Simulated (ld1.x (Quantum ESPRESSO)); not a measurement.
# Re: generating and testing an RRKJ potential

Aim: build the potential from the settings below, then test how well it stands in for the atom: other configurations, scattering, ghost states and the plane-wave cutoff that it needs.

The numbers are computed with ld1.x (Quantum ESPRESSO) 7.5 (PBE, scalar-relativistic, spin-unpolarised reference atom).

### 1 Settings

The settings as typed:

- element: rhenium (Re, Z = 75)
- type: norm-conserving RRKJ (Kleinman–Bylander form)
- frozen core: [Xe] 4f14
- valence charge: 7
- reference configuration: 5d5 6s2 6p0
- partial waves: 6s (bound): rc 2.55 bohr; 6p (bound, empty): rc 4.00 bohr; 5d (bound): rc 1.80 bohr
- local potential: the d channel
- core correction: a·sin(br)/r model core inside 1.65 bohr

An earlier all-electron run gives the scale for the radii.

All-electron outer shells of the reference configuration (PBE, scalar-relativistic, ld1.x):

| shell | level (eV) | outermost node (bohr) | outermost maximum (bohr) |
| --- | --- | --- | --- |
| 5p | -47.01 | 0.56 | 1.06 |
| 4f | -42.31 | – | 0.41 |
| 6s | -5.94 | 1.24 | 2.57 |
| 5d | -5.37 | 0.62 | 1.41 |
| 6p | -1.32 | 1.48 | 3.65 |

### 2 The generation run

The input, Re.in:

```
 &input
   title='Re', zed=75., rel=1, dft='PBE', iswitch=3,
   config='[Xe] 4f14 5d5 6s2 6p0',
   nld=3, rlderiv=4.35, eminld=-2.0, emaxld=5.0, deld=0.02
 /
 &inputp
   pseudotype=2, tm=.false., rho0=0.02, lloc=2,
   nlcc=.true., rcore=1.65,
   file_pseudopw='Re.UPF', file_wfcaegen='ae.wfc', file_wfcncgen='nc.wfc', file_beta='beta', file_chi='chi'
 /
3
6S  1  0   2.00   0.00  2.55  2.55  0.0
6P  2  1   0.00   0.00  4.00  4.00  0.0
5D  3  2   5.00   0.00  1.80  1.80  0.0
 &test
   configts(1)='5d5 6s2 6p0'
 /
```

Started as:

```
ld1.x < Re.in > Re.out
```

Output in Re.out (without the banner and most projector matrices):

```text
     Program LD1 v.7.5
     --------------------------- All-electron run ----------------------------

     Re
     scalar relativistic calculation

     atomic number is 75.00
     dft =PBE   lsd =0 sic =0 latt =0  beta=0.20 tr2=1.0E-14
     Exchange-correlation= PBE
                           (   1   4   3   4   0   0   0)
     mesh =1275 r(mesh) = 100.23444 a.u. xmin = -7.00 dx = 0.01250
     1 Ry =  13.60569312 eV, c = 137.03599908

     n l     nl                  e(Ry)          e(Ha)          e(eV)
     1 0     1S 1( 2.00)     -5267.4769     -2633.7385    -71667.6744
     2 0     2S 1( 2.00)      -913.2682      -456.6341    -12425.6473
     2 1     2P 1( 6.00)      -796.8984      -398.4492    -10842.3545
     3 0     3S 1( 2.00)      -211.4388      -105.7194     -2876.7719
     3 1     3P 1( 6.00)      -177.1313       -88.5657     -2409.9947
     4 0     4S 1( 2.00)       -44.1250       -22.0625      -600.3514
     4 1     4P 1( 6.00)       -32.8744       -16.4372      -447.2790
     3 2     3D 1(10.00)      -138.2712       -69.1356     -1881.2760
     5 0     5S 1( 2.00)        -6.2658        -3.1329       -85.2509
     5 1     5P 1( 6.00)        -3.4552        -1.7276       -47.0102
     4 2     4D 1(10.00)       -18.7666        -9.3833      -255.3319
     4 3     4F 1(14.00)        -3.1096        -1.5548       -42.3086
     5 2     5D 1( 5.00)        -0.3944        -0.1972        -5.3666
     6 0     6S 1( 2.00)        -0.4368        -0.2184        -5.9431
     6 1     6P 1( 0.00)        -0.0969        -0.0485        -1.3188

     final scf error:  7.4E-15 reached in  28 iterations

     Etot =  -33384.463864 Ry,  -16692.231932 Ha, -454218.770407 eV

     Ekin =   36900.500848 Ry,   18450.250424 Ha,  502056.890627 eV
     Encl =  -82648.425118 Ry,  -41324.212559 Ha,-1124489.109253 eV
     Eh   =   13024.213036 Ry,    6512.106518 Ha,  177203.445741 eV
     Exc  =    -660.752631 Ry,    -330.376315 Ha,   -8989.997522 eV

     normalization and overlap integrals

     s(1S/1S) =  1.000000  <r> =   0.0180  <r2> =    0.0004  r(max) =   0.0112
     s(2S/2S) =  1.000000  <r> =   0.0762  <r2> =    0.0069  r(max) =   0.0644
     s(2P/2P) =  1.000000  <r> =   0.0683  <r2> =    0.0057  r(max) =   0.0527
     s(3S/3S) =  1.000000  <r> =   0.1974  <r2> =    0.0446  r(max) =   0.1818
     s(3P/3P) =  1.000000  <r> =   0.1979  <r2> =    0.0454  r(max) =   0.1795
     s(4S/4S) =  1.000000  <r> =   0.4405  <r2> =    0.2190  r(max) =   0.4148
     s(4P/4P) =  1.000000  <r> =   0.4686  <r2> =    0.2497  r(max) =   0.4306
     s(3D/3D) =  1.000000  <r> =   0.1792  <r2> =    0.0376  r(max) =   0.1470
     s(5S/5S) =  1.000000  <r> =   1.0356  <r2> =    1.2047  r(max) =   0.9347
     s(5P/5P) =  1.000000  <r> =   1.2080  <r2> =    1.6546  r(max) =   1.0592
     s(4D/4D) =  1.000000  <r> =   0.5000  <r2> =    0.2895  r(max) =   0.4415
     s(4F/4F) =  1.000000  <r> =   0.5805  <r2> =    0.4193  r(max) =   0.4148
     s(5D/5D) =  1.000000  <r> =   1.9322  <r2> =    4.5493  r(max) =   1.4120
     s(6S/6S) =  1.000000  <r> =   3.0715  <r2> =   10.8016  r(max) =   2.5728
     s(6P/6P) =  1.000000  <r> =   4.7579  <r2> =   26.7682  r(max) =   3.6510

     ------------------------ End of All-electron run ------------------------

     --------------------- Generating NC pseudopotential ---------------------

      Generating local pot.: lloc=2, matching radius rcloc =   1.8000

      Computing core charge for nlcc:

       r > 1.66 : true rho core
       r < 1.66 : rho core = a sin(br)/r    a=   4.46  b=   1.62

      Integrated core pseudo-charge :   5.84

      Wfc   6S  rcut= 2.541  Estimated cut-off energy=        6.86 Ry
      Using 4 Bessel functions for this wfc, rho(0) = 0.020
      This function has    0 nodes for 0 < r <    2.541

      Wfc   6P  rcut= 3.985  Estimated cut-off energy=       11.00 Ry
      This function has    0 nodes for 0 < r <    3.985

     ------------------- End of pseudopotential generation -------------------

     [... the all-electron block is printed once more ...]


     Computing logarithmic derivative in   4.37664
     Computing logarithmic derivative in   4.37664
     Computing the partial wave expansion
     R is outside the sphere for l=    0 j= 0.00
     R is outside the sphere for l=    1 j= 0.00
       no projector for channel:   2

     ---------------------- Testing the pseudopotential ----------------------

     Re
     scalar relativistic calculation

     atomic number is 75.00   valence charge is  7.00
     dft =PBE   lsd =0 sic =0 latt =0  beta=0.20 tr2=1.0E-14
     mesh =1275 r(mesh) = 100.23444 xmin = -7.00 dx = 0.01250

     n l     nl             e AE (Ry)        e PS (Ry)    De AE-PS (Ry)
     3 2     5D   1( 5.00)       -0.39444       -0.39444        0.00000
     1 0     6S   1( 2.00)       -0.43681       -0.43681        0.00000
     2 1     6P   1( 0.00)       -0.09693       -0.09693        0.00000

     eps = 7.2E-15  iter = 22

     Etot =  -33384.463864 Ry,  -16692.231932 Ha, -454218.770407 eV
     Etotps =   -27.981847 Ry,     -13.990923 Ha,    -380.712420 eV

     Ekin =      18.232244 Ry,       9.116122 Ha,     248.062320 eV
     Encl =     -54.772411 Ry,     -27.386205 Ha,    -745.216615 eV
     Ehrt =      19.832390 Ry,       9.916195 Ha,     269.833414 eV
     Ecxc =     -12.260719 Ry,      -6.130360 Ha,    -166.815585 eV
     (Ecc =      -6.068667 Ry,      -3.034333 Ha,     -82.568418 eV)
     Epseu=       0.986649 Ry,       0.493325 Ha,      13.424047 eV

     ---------------------- End of pseudopotential test ----------------------
```

Wall time 1.5 s (1 thread of Neoverse-V2, shared host). (Generation and the later configuration tests together.)

All-electron and pseudo partial waves u(r) = r·R(r), from the program's wave files:

```
r (bohr)    6p AE   6p PS
   0.200  -0.0343  0.0013
   0.400   0.1107  0.0056
   0.600  -0.0476  0.0140
   0.800  -0.1751  0.0280
   1.000  -0.1925  0.0492
   1.200  -0.1346  0.0785
   1.400  -0.0424  0.1161
   1.600   0.0577  0.1612
   1.800   0.1521  0.2117
   2.000   0.2350  0.2648
   2.200   0.3045  0.3172
   2.400   0.3609  0.3656
   2.600   0.4052  0.4075
   2.800   0.4386  0.4409
   3.000   0.4626  0.4652
   3.200   0.4785  0.4809
   3.400   0.4876  0.4892
   3.600   0.4910  0.4916
   3.800   0.4898  0.4899
   4.000   0.4848  0.4848
   4.200   0.4770  0.4770
   4.400   0.4669  0.4669
   4.600   0.4551  0.4551
   4.800   0.4420  0.4420
   5.000   0.4279  0.4279
   5.200   0.4132  0.4132
```

### 3 Configuration tests

The input, Re.test.in:

```
 &input
   title='Re', zed=75., rel=1, dft='PBE', iswitch=2,
   config='[Xe] 4f14 5d5 6s2 6p0'
 /
 &test
   file_pseudo='Re.UPF', nconf=8,
   configts(1)='5d5 6s2 6p0',
   configts(2)='5d5 6s1 6p0',
   configts(3)='5d5 6s0 6p0',
   configts(4)='5d4 6s0 6p0',
   configts(5)='5d5 6s0 6p2',
   configts(6)='5d5 6s1.5 6p0',
   configts(7)='5d6 6s0 6p0',
   configts(8)='5d5.5 6s1.5 6p0'
 /
```

Started as:

```
ld1.x < Re.test.in > Re.test.out
```

Re.test.out, the pseudopotential blocks, each with the warnings that came before it:

```text
     ---------------------- Testing the pseudopotential ----------------------

     Re
     scalar relativistic calculation

     atomic number is 75.00   valence charge is  7.00
     dft =PBE   lsd =0 sic =0 latt =0  beta=0.20 tr2=1.0E-14
     mesh =1275 r(mesh) = 100.23444 xmin = -7.00 dx = 0.01250

     n l     nl             e AE (Ry)        e PS (Ry)    De AE-PS (Ry)
     3 2     5D   1( 5.00)       -0.39444       -0.39444        0.00000
     1 0     6S   1( 2.00)       -0.43681       -0.43681        0.00000
     2 1     6P   1( 0.00)       -0.09693       -0.09693        0.00000

     eps = 3.7E-15  iter = 19

     Etot =  -33384.463864 Ry,  -16692.231932 Ha, -454218.770407 eV
     Etotps =   -27.981846 Ry,     -13.990923 Ha,    -380.712411 eV

     Ekin =      18.232244 Ry,       9.116122 Ha,     248.062320 eV
     Encl =     -54.772410 Ry,     -27.386205 Ha,    -745.216602 eV
     Ehrt =      19.832390 Ry,       9.916195 Ha,     269.833408 eV
     Ecxc =     -12.260719 Ry,      -6.130360 Ha,    -166.815583 eV
     (Ecc =      -6.068667 Ry,      -3.034333 Ha,     -82.568418 eV)
     Epseu=       0.986649 Ry,       0.493325 Ha,      13.424045 eV

     ---------------------- End of pseudopotential test ----------------------

     Warning: n=2, l=1 expected 0 nodes, found 1
     ---------------------- Testing the pseudopotential ----------------------

     Re
     [...]
     n l     nl             e AE (Ry)        e PS (Ry)    De AE-PS (Ry)
     3 2     5D   1( 5.00)       -0.95120       -0.95002       -0.00118
     1 0     6S   1( 1.00)       -0.93218       -0.93323        0.00105
     2 1     6P   1( 0.00)       -0.51217       -0.51217        0.00000

     eps = 1.0E-14  iter = 16

     Etot =  -33383.784153 Ry,  -16691.892077 Ha, -454209.522475 eV
     Etotps =   -27.301412 Ry,     -13.650706 Ha,    -371.454627 eV
     dEtot_ae =       0.679710 Ry
     dEtot_ps =       0.680435 Ry,   Delta E=      -0.000724 Ry

     [...]
     ---------------------- End of pseudopotential test ----------------------

     ---------------------- Testing the pseudopotential ----------------------

     Re
     [...]
     n l     nl             e AE (Ry)        e PS (Ry)    De AE-PS (Ry)
     3 2     5D   1( 5.00)       -1.57405       -1.57215       -0.00190
     1 0     6S   1( 0.00)       -1.47497       -1.47765        0.00268
     2 1     6P   1( 0.00)       -0.98431       -1.25933        0.27501  !

     eps = 8.5E-15  iter = 11

     Etot =  -33382.584513 Ry,  -16691.292256 Ha, -454193.200530 eV
     Etotps =   -26.099563 Ry,     -13.049782 Ha,    -355.102646 eV
     dEtot_ae =       1.879351 Ry
     dEtot_ps =       1.882283 Ry,   Delta E=      -0.002932 Ry

     [...]
     ---------------------- End of pseudopotential test ----------------------

     ---------------------- Testing the pseudopotential ----------------------

     Re
     [...]
     n l     nl             e AE (Ry)        e PS (Ry)    De AE-PS (Ry)
     3 2     5D   1( 4.00)       -2.42984       -2.44265        0.01281  !
     1 0     6S   1( 0.00)       -2.16150       -2.16525        0.00376
     2 1     6P   1( 0.00)       -1.57807       -1.57807        0.00000

     eps = 4.7E-16  iter =  7

     Etot =  -33380.590613 Ry,  -16690.295306 Ha, -454166.072145 eV
     Etotps =   -24.100967 Ry,     -12.050483 Ha,    -327.910354 eV
     dEtot_ae =       3.873251 Ry
     dEtot_ps =       3.880880 Ry,   Delta E=      -0.007629 Ry

     [...]
     ---------------------- End of pseudopotential test ----------------------

     BEWARE! Errors in PS-KS equations
     Warning: n=3, l=2 expected 0 nodes, found 1
     ---------------------- Testing the pseudopotential ----------------------

     Re
     [...]
     n l     nl             e AE (Ry)        e PS (Ry)    De AE-PS (Ry)
     3 2     5D   1( 5.00)       -0.60560       -1.57215        0.96655  !
     1 0     6S   1( 0.00)       -0.58784       -0.76420        0.17635  !
     2 1     6P   1( 2.00)       -0.20409       -0.20409        0.00000

     eps = 6.8E-15  iter = 37

     Etot =  -33383.738093 Ry,  -16691.869046 Ha, -454208.895785 eV
     Etotps =   -26.507736 Ry,     -13.253868 Ha,    -360.656115 eV
     dEtot_ae =       0.725771 Ry
     dEtot_ps =       1.474111 Ry,   Delta E=      -0.748339 Ry

     [...]
     ---------------------- End of pseudopotential test ----------------------

     ---------------------- Testing the pseudopotential ----------------------

     Re
     [...]
     n l     nl             e AE (Ry)        e PS (Ry)    De AE-PS (Ry)
     3 2     5D   1( 5.00)       -0.66349       -0.66287       -0.00062
     1 0     6S   1( 1.50)       -0.67770       -0.67816        0.00046
     2 1     6P   1( 0.00)       -0.29555       -0.29555        0.00000

     eps = 3.9E-15  iter = 15

     Etot =  -33384.185965 Ry,  -16692.092983 Ha, -454214.989401 eV
     Etotps =   -27.703733 Ry,     -13.851867 Ha,    -376.928496 eV
     dEtot_ae =       0.277899 Ry
     dEtot_ps =       0.278113 Ry,   Delta E=      -0.000214 Ry

     [...]
     ---------------------- End of pseudopotential test ----------------------

     ---------------------- Testing the pseudopotential ----------------------

     Re
     [...]
     n l     nl             e AE (Ry)        e PS (Ry)    De AE-PS (Ry)
     3 2     5D   1( 6.00)       -0.82340       -0.81844       -0.00496
     1 0     6S   1( 0.00)       -0.86352       -0.86765        0.00413
     2 1     6P   1( 0.00)       -0.47052       -0.47561        0.00509  !

     eps = 2.3E-15  iter = 10

     Etot =  -33383.773216 Ry,  -16691.886608 Ha, -454209.373661 eV
     Etotps =   -27.284097 Ry,     -13.642048 Ha,    -371.219049 eV
     dEtot_ae =       0.690648 Ry
     dEtot_ps =       0.697749 Ry,   Delta E=      -0.007101 Ry

     [...]
     ---------------------- End of pseudopotential test ----------------------

     ---------------------- Testing the pseudopotential ----------------------

     Re
     [...]
     n l     nl             e AE (Ry)        e PS (Ry)    De AE-PS (Ry)
     3 2     5D   1( 5.50)       -0.34202       -0.33990       -0.00212
     1 0     6S   1( 1.50)       -0.41213       -0.41333        0.00120
     2 1     6P   1( 0.00)       -0.08704       -0.08824        0.00120

     eps = 9.4E-15  iter = 12

     Etot =  -33384.435778 Ry,  -16692.217889 Ha, -454218.388284 eV
     Etotps =   -27.952732 Ry,     -13.976366 Ha,    -380.316295 eV
     dEtot_ae =       0.028086 Ry
     dEtot_ps =       0.029114 Ry,   Delta E=      -0.001029 Ry

     [...]
     ---------------------- End of pseudopotential test ----------------------
```

1 test gave no usable energy difference (5d5 6s0 6p2).

Excitation and ionisation energies from 5d5 6s2 6p0, with the error of the potential. A star marks tests that logged a warning.

| valence configuration | charge | ΔE all-electron (eV) | error AE − PS (meV) |
| --- | --- | --- | --- |
| 5d5 6s1 6p0 * | +1 | 9.248 | -9.9 |
| 5d5 6s0 6p0 | +2 | 25.570 | -40 |
| 5d4 6s0 6p0 | +3 | 52.698 | -104 |
| 5d5 6s1.5 6p0 | +0.5 | 3.781 | -2.9 |
| 5d6 6s0 6p0 | +1 | 9.397 | -97 |
| 5d5.5 6s1.5 6p0 | 0 | 0.382 | -14 |

### 4 Scattering by logarithmic derivatives

Taken from the files of the generation run. The phase is arctan(r·u′/u) with u = r·R, unwrapped, with energies in Ry. A pole is an energy at which the radial function vanishes at the test radius. The pseudo phase is shifted by a multiple of π to meet the all-electron one at the reference energy. Levels narrower than the energy grid can be missing from the poles. The last column is the largest difference on the grid between −1 and +1 Ry.

| channel | radius (bohr) | reference (Ry) | poles AE | poles PS | window around the reference with phases within 0.05 rad (Ry) | largest difference near zero (rad) |
| --- | --- | --- | --- | --- | --- | --- |
| s | 4.38 | -0.44 | -0.22, 2.40 | -0.22, 2.36 | below 3.6 | 0.007 |
| p | 4.38 | -0.10 | 0.44, 3.28 | -0.69, 0.45, 3.25 | -0.7 to 1.5 | 3.135 |
| d | 4.38 | -0.39 | -0.36, 1.62, 4.83 | -0.36, 1.61, 4.79 | below 2.9 | 0.004 |

Phases (rad) along the scan:

| E (Ry) | p AE | p PS | d AE | d PS |
| --- | --- | --- | --- | --- |
| -2.00 | 1.399 | 4.541 | 1.410 | 1.410 |
| -1.52 | 1.369 | 4.510 | 1.387 | 1.387 |
| -1.04 | 1.314 | 4.454 | 1.346 | 1.346 |
| -0.56 | 1.159 | 1.166 | 1.199 | 1.199 |
| -0.08 | -0.585 | -0.585 | -1.869 | -1.869 |
| 0.40 | -1.552 | -1.550 | -2.395 | -2.396 |
| 0.88 | -1.729 | -1.723 | -4.318 | -4.320 |
| 1.36 | -2.032 | -2.003 | -4.644 | -4.644 |
| 1.84 | -4.001 | -3.930 | -4.759 | -4.760 |
| 2.32 | -4.536 | -4.530 | -4.870 | -4.874 |
| 2.80 | -4.652 | -4.652 | -5.197 | -5.221 |
| 3.28 | -4.712 | -4.716 | -7.329 | -7.364 |
| 3.76 | -4.762 | -4.771 | -7.702 | -7.709 |
| 4.24 | -4.822 | -4.848 | -7.794 | -7.798 |
| 4.72 | -4.946 | -5.095 | -7.844 | -7.848 |

### 5 Plane-wave convergence, by spherical Bessel functions

This step uses the generator's waves and projectors in a separate script. Basis: spherical Bessel functions vanishing at 20 bohr, q² up to the cutoff; potential fixed at the reference.

All-electron valence levels (Ry): 6s -0.4368, 6p -0.0969, 5d -0.3944. The lowest levels of each channel (Ry) by cutoff; the last column sums, over occupied levels, occupation times the distance from the level at 400 Ry. A positive value at high cutoff is not a bound level.

| cutoff (Ry) | s #1 | s #2 | p #1 | p #2 | d #1 | f #1 | Σ f·Δε (mRy) |
| --- | --- | --- | --- | --- | --- | --- | --- |
| 8 | -0.8382 | -0.2489 | -0.0969 | 0.0508 | -0.0666 | 0.1113 | 2014.8 |
| 12 | -2.2191 | -0.4030 | -0.0969 | 0.0506 | -0.2110 | 0.1113 | 984.8 |
| 15 | -2.6826 | -0.4195 | -0.2866 | -0.0969 | -0.2744 | 0.1113 | 635.0 |
| 21 | -3.1730 | -0.4350 | -0.5761 | -0.0969 | -0.3673 | 0.1113 | 139.5 |
| 25 | -3.2192 | -0.4364 | -0.6526 | -0.0969 | -0.3821 | 0.1113 | 62.5 |
| 35 | -3.2371 | -0.4368 | -0.6824 | -0.0969 | -0.3940 | 0.1113 | 2.3 |
| 40 | -3.2375 | -0.4368 | -0.6827 | -0.0969 | -0.3944 | 0.1113 | 0.4 |
| 50 | -3.2384 | -0.4368 | -0.6828 | -0.0969 | -0.3944 | 0.1113 | 0.3 |
| 400 | -3.2387 | -0.4368 | -0.6833 | -0.0969 | -0.3944 | 0.1113 | 0.0 |

The sum stays within 10 mRy from 35 Ry and within 1 mRy from 40 Ry. The sum leaves out empty levels, which can need more. Ghost test: ghost states, bound below the all-electron valence or empty levels of the same l: s at -44.1 eV, p at -9.3 eV.

### 6 Summary of results

| quantity | value |
| --- | --- |
| cutoffs for 10 and 1 mRy, occupied levels | 35 Ry and 40 Ry |
| bound ghosts | s at -44.06 eV, p at -9.30 eV |
| largest test error (AE − PS) | -104 meV, for 5d4 6s0 6p0 (1 test unsolved) |
| largest phase difference near zero energy, channels read | 3.135 rad |

It has a bound ghost (s, p), a state that the atom doesn't have, and that rules the file out. By total energies transferability is fair for so large an energy: the largest error is 104 meV on 52.7 eV, for 5d4 6s0 6p0. That test lies far up in energy; among those under 40 eV, nearer to bonding, the largest error is 97 meV. Of the tests 1 gave no usable energy difference, which is a warning in itself. By its cutoff, 35 Ry for the looser tolerance, it is soft on the atom at that tolerance. The slowest occupied level is 5d: taken alone it needs 35 Ry to come within 1 mRy, against 25 Ry for 6s. Of the channels read, p scatters worst near zero energy, by up to 3.14 rad. A step near π is an extra or missing state, not a misfit of shape. The pseudo curves have a pole with no partner nearby in the atom's: p at -0.69 Ry.
